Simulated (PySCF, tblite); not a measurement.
# C3H8F2SeSi: geometry, infrared bands and NMR shifts

Wanted: the infrared bands and NMR shifts of C3H8F2SeSi (`C[Se][SiH2]CC(F)F`), by calculation.

Computed with tblite 0.8.0 and PySCF 2.14.0, with density-fitted response routines of our own, on a single molecule in the gas phase. Atoms are numbered from 0 throughout.

## (1) The molecule as given

15 atoms, charge 0, multiplicity 1; geometry from: force field or distance geometry start.

Bonds of the start (Å): C0–Se1 1.96, Se1–Si2 2.29, Si2–C3 1.87, C3–C4 1.53, C4–F5 1.38, C4–F6 1.37, C0–H7 1.12, C0–H8 1.09, C0–H9 1.11, Si2–H10 1.47, Si2–H11 1.47, C3–H12 1.13, C3–H13 1.08, C4–H14 1.13.

## (2) Optimising the geometry with GFN2-xTB

Job settings and geometry (Å):

```
{"job": {"kind": "relax", "xc": "GFN2-xTB", "basis": "xTB"}, "charge": 0, "multiplicity": 1}
C      2.941100     0.753000    -0.025200
Se     1.028000     0.957100     0.339900
Si     0.081200    -0.951300    -0.506500
C     -1.772600    -0.723100    -0.623000
C     -2.114200     0.615700     0.027000
F     -1.671500     0.536600     1.333800
F     -3.460100     0.860300    -0.066900
H      3.248500    -0.131900     0.589100
H      3.525600     1.626500     0.252600
H      2.982800     0.504800    -1.109300
H      0.658000    -1.152900    -1.846700
H      0.472200    -2.054100     0.377800
H     -2.329200    -1.545000    -0.077700
H     -2.051600    -0.698500    -1.665400
H     -1.542600     1.410700    -0.527100
```

Launch:

```sh
OMP_NUM_THREADS=1 python probes_run.py task.json out
```

One launch serves the whole session: the jobs run in the order shown.

What it wrote:

```text
step      E/eV     max force
  0    -677.05939    1.503
  1    -677.21337    1.006
  2    -677.29917    0.913
  3    -677.33622    0.666
  4    -677.35708    0.288
  5    -677.36521    0.243
  6    -677.37262    0.291
  7    -677.37873    0.248
  8    -677.38419    0.222
  9    -677.38900    0.208
 10    -677.39381    0.226
 11    -677.39800    0.210
 12    -677.40100    0.135
 13    -677.40315    0.123
 14    -677.40512    0.128
 15    -677.40712    0.150
 16    -677.40910    0.117
 17    -677.41086    0.116
 18    -677.41223    0.087
 19    -677.41324    0.081
 20    -677.41400    0.075
 21    -677.41465    0.080
 22    -677.41523    0.073
 23    -677.41574    0.071
 24    -677.41624    0.070
 25    -677.41679    0.076
 26    -677.41743    0.070
 27    -677.41808    0.071
 28    -677.41870    0.060
 29    -677.41933    0.087
 30    -677.42007    0.110
 31    -677.42084    0.083
 32    -677.42140    0.058
 33    -677.42176    0.052
 34    -677.42208    0.067
 35    -677.42246    0.073
 36    -677.42281    0.054
 37    -677.42305    0.038
 38    -677.42321    0.032
 39    -677.42337    0.047
 40    -677.42356    0.045
 41    -677.42371    0.027
 42    -677.42382    0.028
 43    -677.42394    0.029
 44    -677.42413    0.048
 45    -677.42444    0.061
 46    -677.42483    0.067
 47    -677.42518    0.058
 48    -677.42543    0.041
 49    -677.42563    0.039
 50    -677.42584    0.048
 51    -677.42604    0.044
 52    -677.42620    0.029
 53    -677.42636    0.031
 54    -677.42658    0.042
 55    -677.42689    0.069
 56    -677.42730    0.086
 57    -677.42774    0.077
 58    -677.42819    0.057
 59    -677.42872    0.057
 60    -677.42941    0.062
 61    -677.43029    0.075
 62    -677.43131    0.081
 63    -677.43238    0.084
 64    -677.43354    0.088
 65    -677.43406    0.141
 66    -677.43573    0.097
 67    -677.43699    0.072
 68    -677.44059    0.093
 69    -677.44284    0.127
 70    -677.44718    0.188
 71    -677.45171    0.148
 72    -677.45460    0.208
 73    -677.45852    0.162
 74    -677.46069    0.099
 75    -677.46155    0.101
 76    -677.46235    0.098
 77    -677.46340    0.091
 78    -677.46451    0.092
 79    -677.46555    0.066
 80    -677.46613    0.056
 81    -677.46655    0.059
 82    -677.46696    0.046
 83    -677.46742    0.069
 84    -677.46802    0.067
 85    -677.46860    0.062
 86    -677.46909    0.056
 87    -677.46943    0.054
 88    -677.46969    0.045
 89    -677.46995    0.034
 90    -677.47038    0.050
 91    -677.47086    0.053
 92    -677.47144    0.068
 93    -677.47204    0.075
 94    -677.47267    0.070
 95    -677.47330    0.060
 96    -677.47403    0.047
 97    -677.47498    0.056
 98    -677.47600    0.069
 99    -677.47681    0.084
100    -677.47751    0.075
101    -677.47832    0.053
102    -677.47929    0.066
103    -677.48044    0.076
104    -677.48148    0.091
105    -677.48225    0.071
106    -677.48297    0.082
107    -677.48376    0.082
108    -677.48423    0.053
109    -677.48444    0.028
110    -677.48452    0.019
111    -677.48462    0.019
112    -677.48468    0.024
113    -677.48479    0.027
114    -677.48493    0.024
115    -677.48510    0.027
116    -677.48528    0.030
117    -677.48548    0.044
118    -677.48568    0.032
119    -677.48593    0.042
120    -677.48621    0.048
121    -677.48649    0.040
122    -677.48673    0.032
123    -677.48700    0.045
124    -677.48734    0.055
125    -677.48773    0.047
126    -677.48803    0.034
127    -677.48821    0.032
128    -677.48835    0.044
129    -677.48846    0.031
130    -677.48861    0.033
131    -677.48872    0.016
132    -677.48876    0.014
133    -677.48880    0.011
134    -677.48882    0.009
```

Relaxation path: (not every step is listed)

| step | energy from step 0 (eV) | largest force (eV/Å) |
| --- | --- | --- |
| 0 | 0.0000 | 1.5035 |
| 1 | -0.1540 | 1.0055 |
| 2 | -0.2398 | 0.9128 |
| 3 | -0.2768 | 0.6664 |
| 4 | -0.2977 | 0.2877 |
| 5 | -0.3058 | 0.2432 |
| 6 | -0.3132 | 0.2908 |
| 7 | -0.3193 | 0.2479 |
| 8 | -0.3248 | 0.2220 |
| 20 | -0.3546 | 0.0747 |
| 32 | -0.3620 | 0.0576 |
| 44 | -0.3647 | 0.0482 |
| 56 | -0.3679 | 0.0855 |
| 68 | -0.3812 | 0.0928 |
| 80 | -0.4067 | 0.0562 |
| 92 | -0.4121 | 0.0675 |
| 104 | -0.4221 | 0.0912 |
| 116 | -0.4259 | 0.0305 |
| 128 | -0.4290 | 0.0437 |
| 129 | -0.4291 | 0.0307 |
| 130 | -0.4292 | 0.0329 |
| 131 | -0.4293 | 0.0163 |
| 132 | -0.4294 | 0.0141 |
| 133 | -0.4294 | 0.0106 |
| 134 | -0.4294 | 0.0085 |

Distances of close pairs at the start and the end, largest changes first:

| bond | before (Å) | after (Å) | change (Å) |
| --- | --- | --- | --- |
| C3–H12 | 1.133 | 1.089 | -0.044 |
| C0–H7 | 1.120 | 1.086 | -0.034 |
| Si2–C3 | 1.871 | 1.902 | +0.031 |
| C0–H9 | 1.113 | 1.086 | -0.027 |
| C4–H14 | 1.125 | 1.102 | -0.023 |
| C4–F5 | 1.382 | 1.359 | -0.023 |
| C3–C4 | 1.527 | 1.505 | -0.022 |
| Se1–Si2 | 2.292 | 2.272 | -0.020 |

The end geometry stands in the next job.

## (3) Harmonic vibrations with GFN2-xTB

Job settings and geometry (Å):

```
{"job": {"kind": "ir", "xc": "GFN2-xTB", "basis": "xTB"}, "charge": 0, "multiplicity": 1}
C      3.017287     0.631077    -0.200830
Se     1.169851     1.255054    -0.344571
Si     0.179717    -0.789742    -0.385431
C     -1.648830    -0.483975    -0.810653
C     -2.283094     0.423856     0.208175
F     -2.167438    -0.102694     1.455911
F     -3.616258     0.567376    -0.006689
H      3.133671     0.072976     0.723413
H      3.658526     1.507765    -0.190402
H      3.250806     0.006561    -1.057838
H      0.776778    -1.597946    -1.451467
H      0.319417    -1.460746     0.906128
H     -2.191831    -1.427706    -0.813462
H     -1.761438    -0.027371    -1.792471
H     -1.841577     1.433504     0.232622
```

What it wrote:

```text
mode    cm-1     km/mol
  1      31.4      3.39
  2      37.0      0.99
  3      62.6      2.35
  4     108.3      1.98
  5     129.0      0.16
  6     136.9      2.43
  7     203.8      1.15
  8     357.8     14.67
  9     376.4     29.28
 10     421.7     43.58
 11     469.2     23.27
 12     515.0      5.37
 13     548.0      0.07
 14     568.5      7.33
 15     655.8    339.55
 16     761.6    112.90
 17     780.5    145.85
 18     805.0    221.01
 19     890.9      7.47
 20     891.2     14.76
 21     943.0    104.46
 22    1009.6    180.56
 23    1111.4    122.12
 24    1151.4     15.18
 25    1220.0     36.83
 26    1279.3     22.64
 27    1288.8     10.08
 28    1310.6     58.38
 29    1432.5      5.00
 30    1437.2      8.46
 31    1449.8      5.90
 32    2246.6    283.41
 33    2273.6    192.31
 34    2876.0     50.41
 35    3009.9     22.23
 36    3014.8      6.79
 37    3018.1      4.48
 38    3029.1     11.34
 39    3035.5      4.37
```

Which atoms move in the most intense modes:

| cm⁻¹ | km/mol | atoms |
| --- | --- | --- |
| 656 | 339.6 | H10 45 %, H11 41 % |
| 762 | 112.9 | H11 34 %, C3 24 %, H10 21 %, H13 13 % |
| 780 | 145.8 | H10 26 %, C3 22 %, Si2 18 %, H11 17 % |
| 805 | 221.0 | C3 32 %, H12 29 %, H13 12 %, Si2 11 % |
| 1010 | 180.6 | C4 57 %, F6 29 % |
| 1111 | 122.1 | C4 45 %, H14 17 %, C3 16 % |
| 2247 | 283.4 | H10 94 % |
| 2274 | 192.3 | H11 94 % |

## (4) NMR shieldings: PBE0/pcSseg-1

The job, as its differences from that of step 3:

```diff
@@ -1,2 +1,2 @@
-{"job": {"kind": "ir", "xc": "GFN2-xTB", "basis": "xTB"}, "charge": 0, "multiplicity": 1}
+{"job": {"kind": "nmr", "xc": "PBE0", "basis": "pcSseg-1"}, "charge": 0, "multiplicity": 1}
 C      3.017287     0.631077    -0.200830
```

Level: GIAO PBE0/pcSseg-1 NMR shielding, non-relativistic, gas phase.

What it wrote:

```text
coarse grid: 59664 points
cycle   1  E = -3008.7670550635  dE = -3.892e-01  |g| = 9.440e-01  |ddm| = 3.482e+00
cycle   2  E = -3008.7107488065  dE =  5.631e-02  |g| = 1.018e+00  |ddm| = 9.423e-01
cycle   3  E = -3008.8556988682  dE = -1.450e-01  |g| = 1.864e-01  |ddm| = 6.142e-01
cycle   4  E = -3008.8605907152  dE = -4.892e-03  |g| = 4.372e-02  |ddm| = 1.225e-01
cycle   5  E = -3008.8609229132  dE = -3.322e-04  |g| = 1.112e-02  |ddm| = 3.894e-02
cycle   6  E = -3008.8609532518  dE = -3.034e-05  |g| = 1.612e-03  |ddm| = 1.023e-02
cycle   7  E = -3008.8609536615  dE = -4.098e-07  |g| = 6.935e-04  |ddm| = 1.965e-03
final grid: 124808 points
cycle   8  E = -3008.8609610415  dE =  7.421e-08  |g| = 9.700e-04  |ddm| = 2.064e-03
cycle   9  E = -3008.8609607916  dE =  2.499e-07  |g| = 1.370e-03  |ddm| = 1.998e-03
cycle  10  E = -3008.8609612970  dE = -5.054e-07  |g| = 5.484e-05  |ddm| = 1.158e-03
cycle  11  E = -3008.8609612977  dE = -7.385e-10  |g| = 9.921e-06  |ddm| = 5.637e-05
converged SCF energy = -3008.8609612977

GIAO shielding tensors (ppm)
atom      isotropic    diamagn.    paramagn.     s11        s22        s33       span
  0 C      177.736     247.549     -69.813    166.952    172.459    193.796     26.844
  1 Se    2135.888    3003.463    -867.576   1856.937   1927.968   2622.758    765.820
  2 Si     375.462     880.801    -505.340    348.181    351.096    427.108     78.927
  3 C      163.691     256.412     -92.721    148.810    159.517    182.746     33.936
  4 C       64.858     243.770    -178.912     40.790     67.818     85.966     45.176
  5 F      303.037     475.034    -171.997    199.444    334.389    375.277    175.832
  6 F      291.342     467.469    -176.127    189.498    328.815    355.712    166.214
  7 H       29.681      29.410       0.271     22.732     27.338     38.974     16.241
  8 H       29.822      28.047       1.775     23.198     26.570     39.696     16.498
  9 H       29.738      28.957       0.781     23.038     27.354     38.823     15.785
 10 H       26.882      29.914      -3.032     22.700     25.108     32.840     10.140
 11 H       26.709      29.992      -3.282     22.986     24.749     32.392      9.405
 12 H       29.921      29.606       0.316     25.870     28.211     35.683      9.813
 13 H       30.209      30.868      -0.659     25.946     29.019     35.661      9.714
 14 H       25.546      29.936      -4.390     21.180     26.630     28.827      7.647
```

It took 64 s on 1 thread of Arm Neoverse N1, shared host; peak memory 0.78 GiB.

Shifts follow as δ = σ(reference) − σ, with reference shieldings (ppm) from runs at the same level and on the same kind of geometry: ¹H TMS 31.72, ¹³C TMS 186.9, ²⁹Si TMS 349.2, ¹⁹F CFCl3 170.9, ⁷⁷Se Me2Se 1758. The references are single molecules in the gas phase, so shifts against H2O, NH3, PH3, H3PO4 or CFCl3 are not on the usual liquid scales and can be off by tens of ppm. Atoms listed in one row are averaged.

| atoms | environment | σ (ppm) | δ (ppm) |
| --- | --- | --- | --- |
| C4 | sp3 CH bonded to 2 F | 64.9 | 122.1 |
| C3 | sp3 CH2 bonded to Si | 163.7 | 23.2 |
| C0 | methyl carbon bonded to Se | 177.7 | 9.2 |
| H14 | hydrogen on an sp3 CH bonded to 2 F | 25.55 | 6.17 |
| H10, H11 | hydrogen on a silicon bonded to C, Se | 26.80 | 4.92 |
| H7, H8, H9 | hydrogen on a methyl carbon bonded to Se | 29.75 | 1.97 |
| H12, H13 | hydrogen on an sp3 CH2 bonded to Si | 30.07 | 1.65 |
| Se1 | selenium bonded to C, Si | 2136 | -378 |
| Si2 | silicon bonded to C, Se, 2 H | 375.5 | -26.3 |
| F5, F6 | fluorine of a CF2 group | 297.2 | -126.2 |

Charges from the same density, by scheme (e):

| atoms | Mulliken | IAO | Hirshfeld | ESP fit |
| --- | --- | --- | --- | --- |
| C0 | -0.34 | -0.53 | -0.13 | -0.50 |
| Se1 | -0.41 | -0.11 | -0.05 | -0.19 |
| Si2 | 0.65 | 0.64 | 0.29 | 0.20 |
| C3 | -0.57 | -0.57 | -0.18 | -0.46 |
| C4 | 0.49 | 0.45 | 0.14 | 0.46 |
| F5, F6 | -0.30 | -0.31 | -0.11 | -0.24 |

Mayer bond orders: C0–Se1 1.02, Se1–Si2 0.96, Si2–C3 0.89, C3–C4 1.03, C4–F5 0.93, C4–F6 0.96.

Orbitals, density, ELF and potential are computed afterwards from the orbital file.

Frontier orbitals at PBE0/pcSseg-1, with the share of their density that lies nearest to each atom:

| orbital | energy (eV) | lies on |
| --- | --- | --- |
| HOMO | -6.71 | Se1 81 % |
| LUMO | -0.27 | Se1 29 %; Si2 12 %; C0 12 % |

ELF in a plane through or near 8 of the atoms.

Ten even steps from '0' (0.00) to '9' (1.00):
```
0000000000000000000000000000
0000000000000000000000000000
0000000000000000000000000000
0000000000232100000000000000
0000000002676400285000000000
0000583004888700999102200000
0003999315557701999327620000
0006999745352610899468840000
0003898277342610152474851000
0000255357347733478448740000
0000159973478448627303410000
0000289981153029664500000000
0000189950178427669971000000
0000027500799952259982000000
0000000000999971028960000000
0000000001999960001000000000
0000000000599930000000000000
0000000000013200000000000000
0000000000000000000000000000
0000000000000000000000000000
```
The map spans 12.7 Å across and 9.3 Å up, centred on the molecule. Atoms in the plane (x, y in Å): C0 (-3.1, 0.4), Se1 (-1.3, 1.0), C3 (1.7, -0.6), F6 (3.6, 0.8), H8 (-3.8, 1.1), H9 (-3.3, -0.6), H10 (-0.7, -2.0), H14 (1.7, 1.6).

On the surface of density 0.002 e/bohr³ the electrostatic potential runs from -0.95 V near F6 to 1.21 V near H12.

## (5) What came out

| quantity | value |
| --- | --- |
| strongest single infrared mode (GFN2-xTB) | 656 cm⁻¹, 340 km/mol |
| zero-point energy (GFN2-xTB) | 64.2 kcal/mol |
| ¹³C shifts against TMS (PBE0/pcSseg-1) | 122.1, 23.2, 9.2 ppm |
| ¹H shifts against TMS (PBE0/pcSseg-1, means over atoms taken as alike) | 6.17, 4.92, 1.97, 1.65 ppm |
| ⁷⁷Se shifts against Me2Se (PBE0/pcSseg-1) | -378 ppm |
| ²⁹Si shifts against TMS (PBE0/pcSseg-1) | -26.3 ppm |
| ¹⁹F shifts against CFCl3 (PBE0/pcSseg-1, means over atoms taken as alike) | -126.2 ppm |
| surface potential, least and greatest | -0.95 V and 1.21 V |

**Reading.** Relaxing lowered the energy by 0.429 eV in 134 steps; the close pair that moved most is C3–H12, from 1.133 to 1.089 Å. All 39 modes are real, so the xTB geometry is a minimum. The strongest single mode, at 656 cm⁻¹, moves mainly H10 and H11. Unscaled tight-binding wavenumbers are off by several per cent, some by more. Its intensities can rank the bands wrongly. At PBE0/pcSseg-1: Shielding is most anisotropic at Se1 (span 766 ppm, paramagnetic term -868 ppm). Spin-orbit coupling is left out, which matters for shieldings and couplings at and beside the heavy atoms.
